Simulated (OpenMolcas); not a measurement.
**CH5FOSn (SMILES FC[O][SnH3]): a chain of runs**

We compute a single-point energy (singlet CH5FOSn, HF/ANO-RCC-VDZP), then the excited states (singlet CH5FOSn, CASSCF(10,10)/ANO-RCC-VDZP), then the vertical excitations (singlet CH5FOSn, CASPT2[IPEA 0](10,10)/ANO-RCC-VDZP), then the vertical excitations (doublet CH5FOSn+, MC-PDFT[ftBLYP](9,10)/ANO-RCC-VDZP), then the vertical excitations (singlet CH5FOSn, PC-NEVPT2(10,10)/ANO-RCC-VDZP), then the excited states (singlet CH5FOSn, CASPT2[IPEA 0.5](10,10)/ANO-RCC-VDZP) of CH5FOSn. 

The calculation is run with OpenMolcas 26.06.

1 further run of the same task is left out (it didn't finish).

## 1. The system as given

The species is CH5FOSn (9 atoms), meant as a singlet with charge 0. SMILES: `FC[O][SnH3]`. The shape is that of a PBE0-D4/def2-TZVP optimisation. This is one conformer, not always the lowest.

Bond lengths: F1–C2 1.398 Å, C2–O3 1.354 Å, O3–Sn4 1.991 Å, C2–H5 1.100 Å, C2–H6 1.095 Å, Sn4–H7 1.705 Å, Sn4–H8 1.700 Å, Sn4–H9 1.699 Å. Some angles: F1–C2–O3 110.7°, C2–O3–Sn4 118.4°, F1–C2–H5 105.2°, F1–C2–H6 106.7°, O3–C2–H5 113.4°, O3–C2–H6 109.7°, O3–Sn4–H7 106.3°, O3–Sn4–H8 101.6°, O3–Sn4–H9 108.3°, H5–C2–H6 110.9°.

## 2. The energy at HF/ANO-RCC-VDZP (DKH2, RICD fitting) (run 1)

File step1.input:

```
* CH5FOSn Hartree-Fock

&GATEWAY
  BASISSET
  F.ANO-RCC-VDZP....
  F1 -0.596800 1.754200 0.031500 angstrom
  End of Basis
  BASISSET
  C.ANO-RCC-VDZP....
  C2 -1.291500 0.566100 0.277800 angstrom
  End of Basis
  BASISSET
  O.ANO-RCC-VDZP....
  O3 -0.736000 -0.463400 -0.405000 angstrom
  End of Basis
  BASISSET
  Sn.ANO-RCC-VDZP....
  Sn4 1.239300 -0.701500 -0.319700 angstrom
  End of Basis
  BASISSET
  H.ANO-RCC-VDZP....
  H5 -1.258800 0.434000 1.369300 angstrom
  H6 -2.319100 0.724600 -0.066100 angstrom
  H7 1.690100 -0.390300 1.294800 angstrom
  H8 1.407800 -2.333100 -0.765300 angstrom
  H9 1.953500 0.363100 -1.434400 angstrom
  End of Basis
  RICD

&SEWARD
  RELATIVISTIC = R02E00

&SCF
  PRORBITALS = 1 1
```

Run with:

```
$ export MOLCAS_MEM=1860
$ pymolcas step1.input > step1.log
```

The log of the run:

```text
--- Start Module: gateway ---
[...]
--- Stop Module: gateway /rc=_RC_ALL_IS_WELL_ ---
[...]
--- Start Module: seward ---
[...]
      Basis functions          110
--- Stop Module: seward /rc=_RC_ALL_IS_WELL_ ---
[...]
--- Start Module: scf ---
[...]
       Convergence after  12 Iterations
[...]
::    Total SCF energy                              -6387.7481381830
[...]
      Total spin, S                                     0.0000000000
[...]
      Total electronic charge=   78.000000
      Total            charge=   -0.000000
[...]
      Dipole Moment (debye):
      Origin of the operator (angstrom)=    0.6483   -0.3060   -0.2354
                   X=  1.3032E+00               Y= -1.2972E+00               Z=  9.3106E-01           Total=  2.0611E+00
      Quadrupole Moment (debye*angstrom):
[...]
--- Stop Module: scf /rc=_RC_ALL_IS_WELL_ ---
[...]
```

Wall time 33 s (1 thread of Arm Neoverse N1, shared host); peak memory 0.37 GiB.

## 3. The vertical excitations at CASSCF(10,10)/ANO-RCC-VDZP (DKH2, RICD fitting, 3 states averaged) (run 2)

File step2.inp:

```
&GATEWAY
BasisSet
F.ANO-RCC-VDZP....
F1 -0.596800 1.754200 0.031500 angstrom
End of Basis
BasisSet
C.ANO-RCC-VDZP....
C2 -1.291500 0.566100 0.277800 angstrom
End of Basis
BasisSet
O.ANO-RCC-VDZP....
O3 -0.736000 -0.463400 -0.405000 angstrom
End of Basis
BasisSet
Sn.ANO-RCC-VDZP....
Sn4 1.239300 -0.701500 -0.319700 angstrom
End of Basis
BasisSet
H.ANO-RCC-VDZP....
H5 -1.258800 0.434000 1.369300 angstrom
H6 -2.319100 0.724600 -0.066100 angstrom
H7 1.690100 -0.390300 1.294800 angstrom
H8 1.407800 -2.333100 -0.765300 angstrom
H9 1.953500 0.363100 -1.434400 angstrom
End of Basis
RICD
&SEWARD
Relativistic
R02E00
&RASSCF
FileOrb
$CurrDir/step1.ScfOrb
Spin
1
Nactel
10 0 0
Inactive
34
Ras2
10
CIRoot
3 3 1
OrbListing
NoCore
OrbAppear
Compact
```

Run with:

```
$ export MOLCAS_MEM=1860
$ pymolcas step2.inp > step2.log
```

The log of the run:

```text
--- Start Module: gateway ---
[...]
--- Stop Module: gateway /rc=_RC_ALL_IS_WELL_ ---
[...]
--- Start Module: seward ---
[...]
      Basis functions          110
--- Stop Module: seward /rc=_RC_ALL_IS_WELL_ ---
[...]
--- Start Module: rasscf ---
[...]
      Number of active orbitals                 10
[...]
      Spin quantum number                      0.0
[...]
      Active orbitals                           10
[...]
      Number of CSFs                         19404
[...]
      Number of root(s) required                 3
[...]
      Convergence after 81 iterations
[...]
      printout of CI-coefficients larger than  0.05 for root  1
      energy=   -6387.869563
      conf/sym  1111111111     Coeff  Weight
             1  2222200000  -0.96064 0.92283
             2  2222ud0000   0.05928 0.00351
             3  2222u0d000  -0.11207 0.01256
            18  2u2220d000   0.06244 0.00390
            20  2u222000d0   0.05857 0.00343
            23  u22220d000   0.05925 0.00351
[...]
      Natural orbitals and occupation numbers for root  1
      sym 1:   1.974630   1.974564   1.999770   1.986549   1.970067   0.029409   0.000510   0.014443   0.024733   0.025325
      Natural orbitals and occupation numbers for root  2
      sym 1:   1.974234   1.977178   1.991276   1.988884   1.073062   0.021954   0.925891   0.009287   0.011692   0.026543
      Natural orbitals and occupation numbers for root  3
      sym 1:   1.974718   1.151181   1.996418   1.988327   1.976774   0.011601   0.844428   0.008431   0.022486   0.025637
      ************************************************************************************************************************
      *                                                    Final results                                                     *
[...]
::    RASSCF root number  1 Total energy:  -6387.86956252
::    RASSCF root number  2 Total energy:  -6387.60381861
::    RASSCF root number  3 Total energy:  -6387.55680205
[...]
      Total electronic charge=   78.000000
      Total            charge=   -0.000000
[...]
      Dipole Moment (debye):
      Origin of the operator (angstrom)=    0.6483   -0.3060   -0.2354
                   X= -4.9356E+00               Y=  6.9496E-01               Z=  1.0270E+00           Total=  5.0890E+00
      Quadrupole Moment (debye*angstrom):
[...]
--- Stop Module: rasscf /rc=_RC_ALL_IS_WELL_ ---
[...]
```

Run time: 3.5 min. Hardware: 1 thread of Arm Neoverse N1, shared host; peak memory 0.37 GiB.

The roots found:

```
excited state  energy (eV)
            1        7.231
            2        8.511
```

## 4. The vertical excitations at CASPT2[IPEA 0](10,10)/ANO-RCC-VDZP (DKH2, RICD fitting, ipea shift 0 Eh, pt2 variant XDW, 3 states averaged, sigma2 shift 0.3) (run 3)

File step3.inp:

```
&GATEWAY
BasisSet
F.ANO-RCC-VDZP....
F1 -0.596800 1.754200 0.031500 angstrom
End of Basis
BasisSet
C.ANO-RCC-VDZP....
C2 -1.291500 0.566100 0.277800 angstrom
End of Basis
BasisSet
O.ANO-RCC-VDZP....
O3 -0.736000 -0.463400 -0.405000 angstrom
End of Basis
BasisSet
Sn.ANO-RCC-VDZP....
Sn4 1.239300 -0.701500 -0.319700 angstrom
End of Basis
BasisSet
H.ANO-RCC-VDZP....
H5 -1.258800 0.434000 1.369300 angstrom
H6 -2.319100 0.724600 -0.066100 angstrom
H7 1.690100 -0.390300 1.294800 angstrom
H8 1.407800 -2.333100 -0.765300 angstrom
H9 1.953500 0.363100 -1.434400 angstrom
End of Basis
RICD
&SEWARD
Relativistic=R02E00
&RASSCF
FileOrb=$CurrDir/step2.RasOrb
Spin=1
Nactel=10 0 0
Inactive=34
Ras2=10
CIRoot=3 3 1
OrbListing=NoCore
OrbAppear=Compact
&CASPT2
XMultistate=all
DWMS=100
DWType=1
IPEA=0
Sig2=0.3
&RASSI
NrOfJobIphs=1 all
IphNames
JOBMIX
EJob
```

Run with:

```
$ export MOLCAS_MEM=1860
$ pymolcas step3.inp > step3.log
```

The log of the run, shortened:

```text
--- Start Module: gateway ---
[...]
      Basis functions          110
[...]
      Number of active orbitals                 10
[...]
      Spin quantum number                      0.0
[...]
      Active orbitals                           10
[...]
      Number of CSFs                         19404
[...]
      Number of root(s) required                 3
[...]
      Convergence after  7 iterations
[...]
      printout of CI-coefficients larger than  0.05 for root  1
      energy=   -6387.869562
      conf/sym  1111111111     Coeff  Weight
             1  2222200000  -0.96064 0.92282
             2  2222ud0000   0.05930 0.00352
             3  2222u0d000  -0.11209 0.01256
            18  2u2220d000   0.06245 0.00390
            20  2u222000d0   0.05858 0.00343
            23  u22220d000   0.05925 0.00351
[...]
      Natural orbitals and occupation numbers for root  1
      sym 1:   1.974630   1.974564   1.999770   1.986549   1.970067   0.029410   0.000510   0.014442   0.024733   0.025326
      Natural orbitals and occupation numbers for root  2
      sym 1:   1.974233   1.977178   1.991276   1.988884   1.073068   0.021954   0.925885   0.009286   0.011692   0.026544
      Natural orbitals and occupation numbers for root  3
      sym 1:   1.974717   1.151207   1.996417   1.988327   1.976773   0.011601   0.844402   0.008431   0.022486   0.025639
      ************************************************************************************************************************
      *                                                    Final results                                                     *
[...]
::    RASSCF root number  1 Total energy:  -6387.86956219
::    RASSCF root number  2 Total energy:  -6387.60381980
[...]
--- Start Module: caspt2 ---
[...]
::    XDW-CASPT2 Root  3     Total energy:  -6388.41542271
[...]
::    RASSI State    1     Total energy:   -6388.70670863406303
::    RASSI State    2     Total energy:   -6388.46020404096816
::    RASSI State    3     Total energy:   -6388.41542271289654
[...]
  SPIN-FREE ENERGIES:
  (Shifted by EMIN (a.u.) =      -6388.7067086341)
 SF State       Relative EMIN(au)   Rel lowest level(eV)    D:o, cm**(-1)
     1             0.0000000000        0.0000000000              0.0000
     2             0.2465045931        6.7077316941          54101.5047
     3             0.2912859212        7.9262937089          63929.8702
[...]
--- Stop Module: rassi /rc=_RC_ALL_IS_WELL_ ---
[...]
```

Run time: 2.8 min. Hardware: 1 thread of Arm Neoverse N1, shared host; peak memory 0.37 GiB.

The roots found:

```
excited state  energy (eV)  strength
            1        6.708    0.0488
            2        7.926    0.2412
```

(Continued in part 2 of 2.)
